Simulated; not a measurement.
# Hf3B: one candidate structure, part 2 of 4

Aim: relax Hf3B from this start, Ni3Sn (D0_19) type (P6_3/mmc, No. 194), and see where it ends.

DFT PBE, scalar-relativistic, plane waves, PAW.

**3. Rough relaxation on the coarse mesh**

Contents of input.yaml:

```yaml
crystal:
  lattice:
    - [5.7508186264, 0.0, 0.0]
    - [-2.8754093132, 4.980355023, 0.0]
    - [0.0, 0.0, 4.6159192548]
  atoms:
    - { symbol: Hf, position: [0.833, 0.666, 0.25] }
    - { symbol: Hf, position: [0.167, 0.833, 0.75] }
    - { symbol: Hf, position: [0.334, 0.167, 0.25] }
    - { symbol: Hf, position: [0.167, 0.334, 0.75] }
    - { symbol: Hf, position: [0.833, 0.167, 0.25] }
    - { symbol: Hf, position: [0.666, 0.833, 0.75] }
    - { symbol: B, position: [0.3333333333, 0.6666666667, 0.25] }
    - { symbol: B, position: [0.6666666667, 0.3333333333, 0.75] }
basis:
  ecutwfc: 420
kpoints:
  mp_grid: { grid: [6, 6, 4] }
hamiltonian:
  xc: pbe
scf:
  occupations: { method: gaussian, width: 0.1 }
  lower_state_search: "off"
output:
  forces: true
  stress: true
  eigenvalues: true
relax:
  adjacent_minimum: "off"
  f_tol: 0.04
  max_steps: 70
  cell: { stress_tol: 0.4 }
```

Run with:

```console
$ dft run input.yaml --threads 1 --pin off --max-ram 2560MiB --backend cpu --events-out ev --progress --plain --runs-dir out
```

The program printed:

```text
Warning: RAYON_NUM_THREADS=1 ignored (pool sized by the plan → 1); use --threads N
Engine: dft, x86_64-unknown-linux-gnu
Pseudopotentials: kind: paw
Pseudopotential: Hf, paw, valence charge 26, recommended cutoff 420 eV (normal), Hf.paw
Pseudopotential: B, paw, valence charge 3, recommended cutoff 420 eV (normal), B.paw
Functional definition: PBE
  parameter kappa = 0.804
  parameter beta = 0.06672455060314922
  exchange = pbe_x(kappa = kappa, mu = beta*pi^2/3)
  correlation = pbe_c(beta = beta)
Crystal: 8 atoms, lattice volume = 132.205 Å³
Basis set: ecut = 420 eV, 2619 PW (Γ), exchange–correlation on 80×80×64 points (8 copies of the dense FFT grid, shifted against one another)
Bands: 98, of which v1, the nominal top of the filled ones, is band 81 counted from 1 (80 counted from 0)
Symmetry: 24 space group operations
Space group: P63/mmc (ITA 194), of the structure as read, at distance tolerance 5.1e-5 Å
k-points: 21 of 144
Non-local potential: Hf, projectors of the file, l = 0: 3, l = 1: 2, l = 2: 2, l = 3: 3
Non-local potential: B, projectors of the file, l = 0: 2, l = 1: 2, l = 2: 1
PAW form: soft (Blöchl's): semilocal exchange-correlation on the pseudo side does not see the compensation charge
PAW one-centre angular grid: Hf, 590 points (default); XC on 64 Gauss nodes
PAW one-centre angular grid: B, 110 points (default); XC on 64 Gauss nodes
Initial density: superposition of atomic densities (neutral atoms: chi_scale 0, normalization atom), corrected by the library's trained network
Initial wavefunctions: pseudopotential atomic-orbital guess
Functional: x = pbe(κ = 0.804, μ = 0.2195149727645171), c = pbe(β = 0.06672455060314922)
SCF iter   1: F=—  HF=-94636.675363 eV  |F-HF|=—  |Δ(HF+E_count)|=         —  Δρ=6.61e-3  dr2=6.08e-2  ethr=1.77e-3  ⟨swp⟩=4.6  Hψ=5850  notcnv=0  defer=42
preconditioner: auto → Resta (q_TF=auto, 2.822 Å⁻¹)  ε∞=6.3  [insulator: Δε(μ)=0.103 eV  Ē_g=17.102 eV  σ=0.100 eV  W_gap=0.52  n_scr=46 (ndim 8)  ℏωp=39.6 eV  f_vac=0.000  D(μ)=5.44/eV (n_scr^D=46)  ε∞_Penn≈6.3]
SCF iter   2: F=—  HF=-94636.666294 eV  |F-HF|=—  |Δ(HF+E_count)|=   9.07e-3  Δρ=3.76e-3  dr2=1.84e-2  ethr=3.75e-5  ⟨swp⟩=2.0  Hψ=2599  notcnv=0  defer=71
preconditioner: auto → Kerker (q_TF=auto, 2.822 Å⁻¹)  [metal: Δε(μ)=0.084 eV  Ē_g=17.104 eV  σ=0.100 eV  W_gap=0.45  n_scr=46 (ndim 8)  ℏωp=39.6 eV  f_vac=0.000  D(μ)=5.43/eV (n_scr^D=46)]
SCF iter   3: F=—  HF=-94636.662944 eV  |F-HF|=—  |Δ(HF+E_count)|=   3.35e-3  Δρ=4.35e-4  dr2=1.77e-4  ethr=1.13e-5  ⟨swp⟩=2.1  Hψ=2321  notcnv=0  defer=71
SCF iter   4: F=—  HF=-94636.663007 eV  |F-HF|=—  |Δ(HF+E_count)|=   6.26e-5  Δρ=1.64e-4  dr2=2.27e-5  ethr=1.09e-7  ⟨swp⟩=2.5  Hψ=3711  notcnv=0  defer=71
SCF iter   5: F=—  HF=-94636.663063 eV  |F-HF|=—  |Δ(HF+E_count)|=   5.62e-5  Δρ=4.95e-5  dr2=3.34e-6  ethr=1.40e-8  ⟨swp⟩=2.5  Hψ=3654  notcnv=0  defer=71
SCF iter   6: F=—  HF=-94636.663061 eV  |F-HF|=—  |Δ(HF+E_count)|=   2.28e-6  Δρ=1.96e-5  dr2=4.96e-7  ethr=2.06e-9  ⟨swp⟩=2.1  Hψ=3566  notcnv=0  defer=71
SCF iter   7: F=-94636.663061 eV  HF=-94636.663061 eV  |F-HF|=4.80e-9  |Δ(HF+E_count)|=   9.81e-8  Δρ=3.41e-6  dr2=1.64e-8  ethr=6.17e-11  ⟨swp⟩=10.1  Hψ=10103  notcnv=0
SCF 1 converged in 7 iterations: F = -94636.663061 eV  dr2 = 1.64e-8
relax step   1: F+E_penalty+E_count = -94636.66306077 eV  Δ(F+E_penalty+E_count) = +0.000e0 eV  max|allowed force component| = 2.044e0 eV/Å  Δτ_max = 0.0000 Å  P = +10.473 GPa  Ω = 132.205 Å³  (7 SCF iters, dr2 threshold 1.00e-7 eV, accepted)
Crystal: 8 atoms, lattice volume = 146.508 Å³
Basis set: ecut = 420 eV, 2849 PW (Γ), exchange–correlation on 80×80×64 points (8 copies of the dense FFT grid, shifted against one another)
Initial density: handed on by an earlier stage of this run
Initial wavefunctions: those handed on with the density
iter 1 solved again at ethr=2.43e-3 eV; its pass at ethr=3.10e-3 eV (dr2=3.93e0 eV) is discarded
SCF iter   1: F=—  HF=-94636.971892 eV  |F-HF|=—  |Δ(HF+E_count)|=         —  Δρ=2.92e-2  dr2=3.95e0  ethr=2.43e-3  ⟨swp⟩=1.2  Hψ=9955  notcnv=0
preconditioner: auto → Kerker (q_TF=auto, 2.774 Å⁻¹)  [metal: Δε(μ)=0.053 eV  Ē_g=17.108 eV  σ=0.100 eV  W_gap=0.29  n_scr=46 (ndim 8)  ℏωp=37.6 eV  f_vac=0.000  D(μ)=6.48/eV (n_scr^D=58)]
SCF iter   2: F=—  HF=-94636.443469 eV  |F-HF|=—  |Δ(HF+E_count)|=   5.28e-1  Δρ=1.77e-2  dr2=1.66e0  ethr=2.43e-3  ⟨swp⟩=2.0  Hψ=2435  notcnv=0
SCF iter   3: F=—  HF=-94636.193604 eV  |F-HF|=—  |Δ(HF+E_count)|=   2.50e-1  Δρ=5.94e-3  dr2=1.02e-1  ethr=1.02e-3  ⟨swp⟩=3.0  Hψ=3820  notcnv=0  defer=54
SCF iter   4: F=—  HF=-94636.052581 eV  |F-HF|=—  |Δ(HF+E_count)|=   1.41e-1  Δρ=3.16e-3  dr2=3.12e-2  ethr=6.27e-5  ⟨swp⟩=2.0  Hψ=3869  notcnv=0  defer=56
SCF iter   5: F=—  HF=-94636.048608 eV  |F-HF|=—  |Δ(HF+E_count)|=   3.97e-3  Δρ=1.89e-3  dr2=3.87e-3  ethr=1.93e-5  ⟨swp⟩=2.0  Hψ=3713  notcnv=0  defer=56
SCF iter   6: F=—  HF=-94636.040496 eV  |F-HF|=—  |Δ(HF+E_count)|=   8.11e-3  Δρ=4.28e-4  dr2=3.31e-4  ethr=2.39e-6  ⟨swp⟩=2.0  Hψ=3583  notcnv=0  defer=56
SCF iter   7: F=—  HF=-94636.039833 eV  |F-HF|=—  |Δ(HF+E_count)|=   6.63e-4  Δρ=1.20e-4  dr2=2.10e-5  ethr=2.04e-7  ⟨swp⟩=2.0  Hψ=3627  notcnv=0  defer=65
SCF iter   8: F=—  HF=-94636.039739 eV  |F-HF|=—  |Δ(HF+E_count)|=   9.34e-5  Δρ=2.95e-5  dr2=1.80e-6  ethr=1.30e-8  ⟨swp⟩=2.1  Hψ=3560  notcnv=0  defer=65
SCF iter   9: F=-94636.039739 eV  HF=-94636.039740 eV  |F-HF|=3.87e-7  |Δ(HF+E_count)|=   5.02e-7  Δρ=1.06e-5  dr2=1.95e-7  ethr=4.94e-10  ⟨swp⟩=11.0  Hψ=10798  notcnv=0
SCF 2 converged in 9 iterations: F = -94636.039739 eV  dr2 = 1.95e-7
relax step   2: F+E_penalty+E_count = -94636.03973940 eV  Δ(F+E_penalty+E_count) = +6.233e-1 eV  max|allowed force component| = 3.175e0 eV/Å  Δτ_max = 0.1807 Å  P = -2.566 GPa  Ω = 146.508 Å³  energy of the carried Pulay correction = -6.733e-3 eV  (9 SCF iters, dr2 threshold 8.00e-7 eV, rejected (line search))
Crystal: 8 atoms, lattice volume = 141.879 Å³
Basis set: ecut = 420 eV, 2763 PW (Γ), exchange–correlation on 80×80×64 points (8 copies of the dense FFT grid, shifted against one another)
iter 1 solved again at ethr=7.93e-4 eV; its pass at ethr=3.10e-3 eV (dr2=1.29e0 eV) is discarded
SCF iter   1: F=—  HF=-94637.629493 eV  |F-HF|=—  |Δ(HF+E_count)|=         —  Δρ=1.78e-2  dr2=1.30e0  ethr=7.93e-4  ⟨swp⟩=2.1  Hψ=9973  notcnv=0
preconditioner: auto → Kerker (q_TF=auto, 2.789 Å⁻¹)  [metal: Δε(μ)=0.012 eV  Ē_g=16.962 eV  σ=0.100 eV  W_gap=0.07  n_scr=46 (ndim 8)  ℏωp=38.2 eV  f_vac=0.000  D(μ)=5.87/eV (n_scr^D=46)]
SCF iter   2: F=—  HF=-94637.451941 eV  |F-HF|=—  |Δ(HF+E_count)|=   1.78e-1  Δρ=1.12e-2  dr2=5.97e-1  ethr=7.93e-4  ⟨swp⟩=2.0  Hψ=2443  notcnv=0
SCF iter   3: F=—  HF=-94637.319259 eV  |F-HF|=—  |Δ(HF+E_count)|=   1.33e-1  Δρ=2.01e-3  dr2=8.52e-3  ethr=3.69e-4  ⟨swp⟩=2.4  Hψ=3705  notcnv=0
SCF iter   4: F=—  HF=-94637.307333 eV  |F-HF|=—  |Δ(HF+E_count)|=   1.19e-2  Δρ=1.49e-3  dr2=3.64e-3  ethr=5.26e-6  ⟨swp⟩=2.0  Hψ=3944  notcnv=0  defer=2
SCF iter   5: F=—  HF=-94637.306524 eV  |F-HF|=—  |Δ(HF+E_count)|=   8.09e-4  Δρ=4.05e-4  dr2=3.45e-4  ethr=2.25e-6  ⟨swp⟩=2.5  Hψ=3009  notcnv=0  defer=2
SCF iter   6: F=—  HF=-94637.306430 eV  |F-HF|=—  |Δ(HF+E_count)|=   9.41e-5  Δρ=1.08e-4  dr2=2.36e-5  ethr=2.13e-7  ⟨swp⟩=2.0  Hψ=3644  notcnv=0  defer=2
SCF iter   7: F=—  HF=-94637.306409 eV  |F-HF|=—  |Δ(HF+E_count)|=   2.15e-5  Δρ=2.75e-5  dr2=1.24e-6  ethr=1.46e-8  ⟨swp⟩=3.0  Hψ=3706  notcnv=0  defer=2
SCF iter   8: F=—  HF=-94637.306404 eV  |F-HF|=—  |Δ(HF+E_count)|=   4.26e-6  Δρ=6.80e-6  dr2=6.66e-8  ethr=7.64e-10  ⟨swp⟩=2.0  Hψ=3581  notcnv=0  defer=2
SCF iter   9: F=—  HF=-94637.306404 eV  |F-HF|=—  |Δ(HF+E_count)|=   1.54e-8  Δρ=2.11e-6  dr2=6.23e-9  ethr=4.11e-11  ⟨swp⟩=2.0  Hψ=3647  notcnv=0  defer=2
SCF iter  10: F=-94637.306404 eV  HF=-94637.306404 eV  |F-HF|=1.89e-10  |Δ(HF+E_count)|=   3.11e-9  Δρ=4.67e-7  dr2=3.02e-10  ethr=3.16e-12  ⟨swp⟩=6.6  Hψ=8510  notcnv=0
SCF 3 converged in 10 iterations: F = -94637.306404 eV  dr2 = 3.02e-10
relax step   3: F+E_penalty+E_count = -94637.30640440 eV  Δ(F+E_penalty+E_count) = -6.433e-1 eV  max|allowed force component| = 6.360e-2 eV/Å  Δτ_max = 0.0627 Å  P = -0.739 GPa  Ω = 141.879 Å³  energy of the carried Pulay correction = -4.631e-3 eV  (10 SCF iters, accepted)
[... 9 lines left out ...]
relax step   4: F+E_penalty+E_count = -94637.30867869 eV  Δ(F+E_penalty+E_count) = -2.274e-3 eV  max|allowed force component| = 3.142e-2 eV/Å  Δτ_max = 0.0015 Å  P = -0.339 GPa  Ω = 141.383 Å³  energy of the carried Pulay correction = -4.401e-3 eV  (5 SCF iters, dr2 threshold 8.00e-7 eV, accepted)
[... 8 lines left out ...]
relax step   5: F+E_penalty+E_count = -94637.30992315 eV  Δ(F+E_penalty+E_count) = -1.244e-3 eV  max|allowed force component| = 2.842e-3 eV/Å  Δτ_max = 0.0007 Å  P = -0.032 GPa  Ω = 141.012 Å³  energy of the carried Pulay correction = -4.229e-3 eV  (4 SCF iters, dr2 threshold 8.00e-7 eV, accepted)
Initial wavefunctions: pseudopotential atomic-orbital guess (no wavefunctions were taken with the density)
iter 1 solved again at ethr=3.87e-9 eV; its pass at ethr=3.10e-3 eV (dr2=6.26e-6 eV) is discarded
SCF iter   1: F=—  HF=-94637.314496 eV  |F-HF|=—  |Δ(HF+E_count)|=         —  Δρ=1.04e-4  dr2=2.41e-6  ethr=3.87e-9  ⟨swp⟩=4.6  Hψ=14040  notcnv=0
preconditioner: auto → Kerker (q_TF=auto, 2.792 Å⁻¹)  [metal: Δε(μ)=0.032 eV  Ē_g=17.014 eV  σ=0.100 eV  W_gap=0.17  n_scr=46 (ndim 8)  ℏωp=38.3 eV  f_vac=0.000  D(μ)=6.30/eV (n_scr^D=58)]
SCF iter   2: F=—  HF=-94637.314479 eV  |F-HF|=—  |Δ(HF+E_count)|=   1.62e-5  Δρ=6.86e-5  dr2=2.71e-6  ethr=1.49e-9  ⟨swp⟩=3.1  Hψ=4596  notcnv=0
SCF iter   3: F=—  HF=-94637.314480 eV  |F-HF|=—  |Δ(HF+E_count)|=   3.93e-7  Δρ=4.06e-5  dr2=7.52e-7  ethr=1.49e-9  ⟨swp⟩=2.0  Hψ=3282  notcnv=0
SCF iter   4: F=—  HF=-94637.314480 eV  |F-HF|=—  |Δ(HF+E_count)|=   6.13e-7  Δρ=4.70e-6  dr2=1.48e-8  ethr=4.64e-10  ⟨swp⟩=2.0  Hψ=3596  notcnv=0
SCF iter   5: F=-94637.314480 eV  HF=-94637.314480 eV  |F-HF|=2.28e-9  |Δ(HF+E_count)|=   1.11e-8  Δρ=1.13e-6  dr2=1.00e-9  ethr=3.16e-12  ⟨swp⟩=6.1  Hψ=8735  notcnv=0
SCF 6 converged in 5 iterations: F = -94637.314480 eV  dr2 = 1.00e-9
relax step   6: F+E_penalty+E_count = -94637.31448048 eV  Δ(F+E_penalty+E_count) = -4.557e-3 eV  max|allowed force component| = 4.163e-3 eV/Å  Δτ_max = 0.0000 Å  P = -0.024 GPa  Ω = 141.012 Å³  stress off target by 2.83e-1 GPa  SCF on the basis re-selected at this cell (its energy is not comparable with the rows above)  (5 SCF iters)
basis re-selected at this cell: Δ(F+E_penalty+E_count) = -4.557e-3 eV, ΔP = +0.008 GPa vs the last step (what re-selecting the basis moved, of the pressure what is left beyond the Pulay correction that the steps carried, after the strain that the cell walked since its last selection, with what the two solves' SCF thresholds leave and, on support functions, any second-order correction that the steps lacked; it is no measure of the basis error at this ecutwfc). This SCF's stress stands 2.83e-1 GPa from its target on what of the cell is left free (relax.cell.stress_tol is 4.00e-1 GPa) and its largest allowed force component is 4.16e-3 eV/Å (relax.f_tol is 4.00e-2 eV/Å): within both
SCF converged after 5 iterations
Free energy (F): -94637.314480 eV
Harris-Foulkes:  -94637.314480 eV  (|F-HF|=2.28e-9)
Internal energy: -94637.282985 eV  (E = F + TS)
E sigma→0 (E₀):  -94637.298733 eV
Entropy (-TS):   -0.031496 eV (-3.937 meV/atom)
Fermi energy:    19.741450 eV
--- Per-component energies (eV) ---
  E_band       = 338.008454
  E_kinetic    = 2648.279468
  E_local      = -31866.647645  (includes V_loc(G=0)·N_el)
  E_nonlocal   = -7441.777081
  E_hartree    = 15078.598445
  E_xc         = -1867.263871
  E_vxc        = -1677.172367  (∫ρ·V_xc dr)
  E_paw        = -41727.408873  (= ΣΔE_a)
  E_vpaw       = 8518.130365  (= ΣTr[D̂ρ^β])
  E_aug_tail   = -0.000012  (compensation charges beyond the density's cutoff)
  E_ewald      = -29461.063417
  E_smearing   = -0.031496  (= −TS)
  E_closure    = 0.000000  (closes the sum)
  Σ components = -94637.314480   (vs F -94637.314480, Δ=0.00e0)
--- Forces (eV/Å), atoms counted from 1 ---
  atom   1  Hf     0.00000000    -0.00416267     0.00000000
  atom   2  Hf     0.00360498    -0.00208133     0.00000000
  atom   3  Hf     0.00360498     0.00208133     0.00000000
  atom   4  Hf     0.00000000     0.00416267     0.00000000
  atom   5  Hf    -0.00360498     0.00208133     0.00000000
  atom   6  Hf    -0.00360498    -0.00208133     0.00000000
  atom   7  B      0.00000000    -0.00000000     0.00000000
  atom   8  B      0.00000000     0.00000000     0.00000000
  max |Σ_I F_I| component: 1.39e-17 eV/Å
--- Stress (GPa, compression-positive) ---
       -0.176677      -0.000000       0.000000
        0.000000      -0.176677       0.000000
        0.000000       0.000000       0.282609
  P = ⅓ Tr σ = -0.0236 GPa (-0.236 kbar)
--- Band table (eV; the first three rows and the last of 21) ---
  k-point 0: bands = ["-41.7815", "-41.6777", "-41.6631", "-41.6631", "-41.6128", "-41.6128", "-11.2141", "-11.0248", "-10.9475", "-10.7832", "-10.7832", "-10.6913", "-10.6913", "-10.6106", "-10.6106", "-10.3246", "-10.1384", "-10.1384", "-10.0251", "-9.9493", "-9.8917", "-9.8917", "-9.8739", "-9.8739", "8.2844", "8.2844", "8.2876", "8.2885", "8.2912", "8.3006", "8.3006", "8.3008", "8.3018", "8.3077", "8.3079", "8.3079", "8.3172", "8.3172", "8.3227", "8.3227", "8.3271", "8.3271", "8.3353", "8.3463", "8.3492", "8.3492", "8.3524", "8.3524", "8.3546", "8.3614", "8.3677", "8.3812", "8.3812", "8.3823", "8.3823", "8.3830", "8.3830", "8.3934", "8.3934", "8.3956", "8.3956", "8.3978", "8.4090", "8.4090", "8.4170", "8.4401", "11.0012", "13.1309", "16.1773", "16.2271", "16.6832", "16.6832", "16.8425", "17.5569", "17.5569", "17.9457", "17.9457", "18.2875", "18.7581", "18.7581", "19.6587", "19.9788", "20.6783", "20.6783", "20.9542", "20.9542", "21.0404", "22.9483", "22.9483", "22.9837", "23.5350", "24.0366", "24.0366", "24.8696", "24.8696", "24.9899", "25.0004", "25.0004"]
  k-point 1: bands = ["-41.7664", "-41.6930", "-41.6558", "-41.6558", "-41.6202", "-41.6202", "-11.1970", "-11.0937", "-10.9147", "-10.9147", "-10.7959", "-10.7959", "-10.7789", "-10.3865", "-10.3865", "-10.2712", "-10.1582", "-10.1124", "-10.1124", "-10.0058", "-9.8949", "-9.8949", "-9.8759", "-9.8759", "8.2834", "8.2882", "8.2882", "8.2900", "8.2974", "8.2974", "8.3001", "8.3002", "8.3051", "8.3051", "8.3102", "8.3128", "8.3161", "8.3161", "8.3218", "8.3218", "8.3335", "8.3358", "8.3358", "8.3402", "8.3452", "8.3452", "8.3452", "8.3476", "8.3476", "8.3483", "8.3767", "8.3767", "8.3794", "8.3794", "8.3810", "8.3886", "8.3886", "8.3957", "8.3957", "8.3963", "8.3992", "8.3992", "8.4071", "8.4071", "8.4187", "8.4344", "11.5237", "12.9831", "15.4356", "16.0753", "16.9739", "16.9739", "17.1368", "17.3860", "17.3860", "18.2684", "18.2684", "18.4879", "18.4879", "18.6603", "19.4727", "20.4341", "20.5125", "20.5125", "20.9682", "20.9682", "21.6503", "22.7027", "23.1279", "23.3027", "23.3027", "23.5415", "23.5415", "24.0528", "24.0528", "24.0752", "24.3767", "24.3767"]
  k-point 2: bands = ["-41.7298", "-41.7298", "-41.6380", "-41.6380", "-41.6380", "-41.6380", "-11.1535", "-11.1535", "-10.9301", "-10.9301", "-10.9301", "-10.9301", "-10.4685", "-10.4685", "-10.1629", "-10.1629", "-10.1629", "-10.1629", "-10.1401", "-10.1401", "-9.8929", "-9.8929", "-9.8929", "-9.8929", "8.2861", "8.2861", "8.2989", "8.2989", "8.2989", "8.2989", "8.3027", "8.3027", "8.3027", "8.3027", "8.3051", "8.3051", "8.3248", "8.3248", "8.3248", "8.3248", "8.3259", "8.3259", "8.3266", "8.3266", "8.3354", "8.3354", "8.3515", "8.3515", "8.3515", "8.3515", "8.3763", "8.3763", "8.3763", "8.3763", "8.3914", "8.3914", "8.3934", "8.3934", "8.3934", "8.3934", "8.4035", "8.4035", "8.4035", "8.4035", "8.4245", "8.4245", "12.5706", "12.5706", "14.9805", "14.9805", "17.2409", "17.2409", "17.2409", "17.2409", "18.6647", "18.6647", "18.6647", "18.6647", "19.0721", "19.0721", "19.2554", "19.2554", "20.1902", "20.1902", "20.1902", "20.1902", "22.5333", "22.5333", "23.0508", "23.0508", "23.0508", "23.0508", "23.3803", "23.3803", "24.8928", "24.8928", "24.8928", "24.8928"]
  k-point 20: bands = ["-41.7054", "-41.7054", "-41.6627", "-41.6627", "-41.6380", "-41.6380", "-10.8854", "-10.8854", "-10.8536", "-10.8536", "-10.7112", "-10.7112", "-10.5566", "-10.5566", "-10.4568", "-10.4568", "-10.2837", "-10.2837", "-10.0971", "-10.0971", "-10.0067", "-10.0067", "-9.9428", "-9.9428", "8.2927", "8.2927", "8.2985", "8.2985", "8.3068", "8.3068", "8.3143", "8.3143", "8.3167", "8.3167", "8.3234", "8.3234", "8.3249", "8.3249", "8.3264", "8.3264", "8.3292", "8.3292", "8.3462", "8.3462", "8.3480", "8.3480", "8.3481", "8.3481", "8.3578", "8.3578", "8.3586", "8.3586", "8.3586", "8.3586", "8.3710", "8.3710", "8.3768", "8.3768", "8.3788", "8.3788", "8.3846", "8.3846", "8.3988", "8.3988", "8.4023", "8.4023", "13.3475", "13.3475", "15.3094", "15.3094", "16.3367", "16.3367", "17.5825", "17.5825", "17.8951", "17.8951", "19.0140", "19.0140", "19.2800", "19.2800", "19.5698", "19.5698", "20.8654", "20.8654", "21.3819", "21.3819", "21.3914", "21.3914", "22.3847", "22.3847", "22.6286", "22.6286", "23.6608", "23.6608", "24.2920", "24.2920", "24.6314", "24.6314"]
--- Relaxed structure (5 steps of the walk, 4 accepted, 1 SCFs on fresh bases) ---
  F+E_penalty+E_count = -94637.31448048 eV   max|allowed force component| = 4.163e-3 eV/Å   (the final SCF, on the basis selected at the relaxed cell)
  cell:  # Å, volume = 141.0121 Å³
    - [5.872452780712798, 0.0, 0.0]
    - [-2.936226390356399, 5.085693290621851, 0.0]
    - [0.0, 0.0, 4.721572591523399]
  atoms:
    - { symbol: Hf, position: [0.8264788683734282, 0.6529577367468564, 0.24999999999999997] }
    - { symbol: Hf, position: [0.17352113162657198, 0.8264788683734284, 0.75] }
    - { symbol: Hf, position: [0.34704226325314375, 0.17352113162657187, 0.24999999999999997] }
    - { symbol: Hf, position: [0.17352113162657187, 0.34704226325314375, 0.75] }
    - { symbol: Hf, position: [0.8264788683734282, 0.17352113162657187, 0.24999999999999997] }
    - { symbol: Hf, position: [0.6529577367468565, 0.8264788683734284, 0.75] }
    - { symbol: B, position: [0.33333333333333337, 0.6666666666666669, 0.24999999999999997] }
    - { symbol: B, position: [0.6666666666666667, 0.33333333333333337, 0.75] }
```

Run time: 3.3 min. Hardware: 1 thread of an x86-64 CPU, shared host; peak memory 0.58 GiB.

The steps of the relaxation:

| step | E - E(step 1) (eV/cell) | largest force component (eV/Å) | pressure (GPa) | volume (Å³) |
| --- | --- | --- | --- | --- |
| 1 | 0.0000 | 2.0436 | 10.47 | 132.21 |
| 2 | 0.6233 | 3.1752 | -2.57 | 146.51 |
| 3 | -0.6433 | 0.0636 | -0.74 | 141.88 |
| 4 | -0.6456 | 0.0314 | -0.34 | 141.38 |
| 5 | -0.6469 | 0.0028 | -0.03 | 141.01 |
| 6 | -0.6514 | 0.0042 | -0.02 | 141.01 |

Step 1 is the start. Step 6 repeats the geometry before it on a plane-wave basis chosen anew for that cell, so its energy need not be comparable with the rows above. Step 2 was tried and not accepted.

|  | before | after | change |
| --- | --- | --- | --- |
| a (Å) | 5.751 | 5.872 | +2.1 % |
| b (Å) | 5.751 | 5.872 | +2.1 % |
| c (Å) | 4.616 | 4.722 | +2.3 % |
| volume (Å³/atom) | 16.53 | 17.63 | +6.7 % |
| shortest distance (Å) | 2.841 | 2.815 | -0.9 % |
| space group (0.01 Å) | P6_3/mmc | P6_3/mmc | same |

Forces and stress were held to the start's 24 operations: a distortion of lower symmetry was not tested.

(Continued in part 3 of 4.)
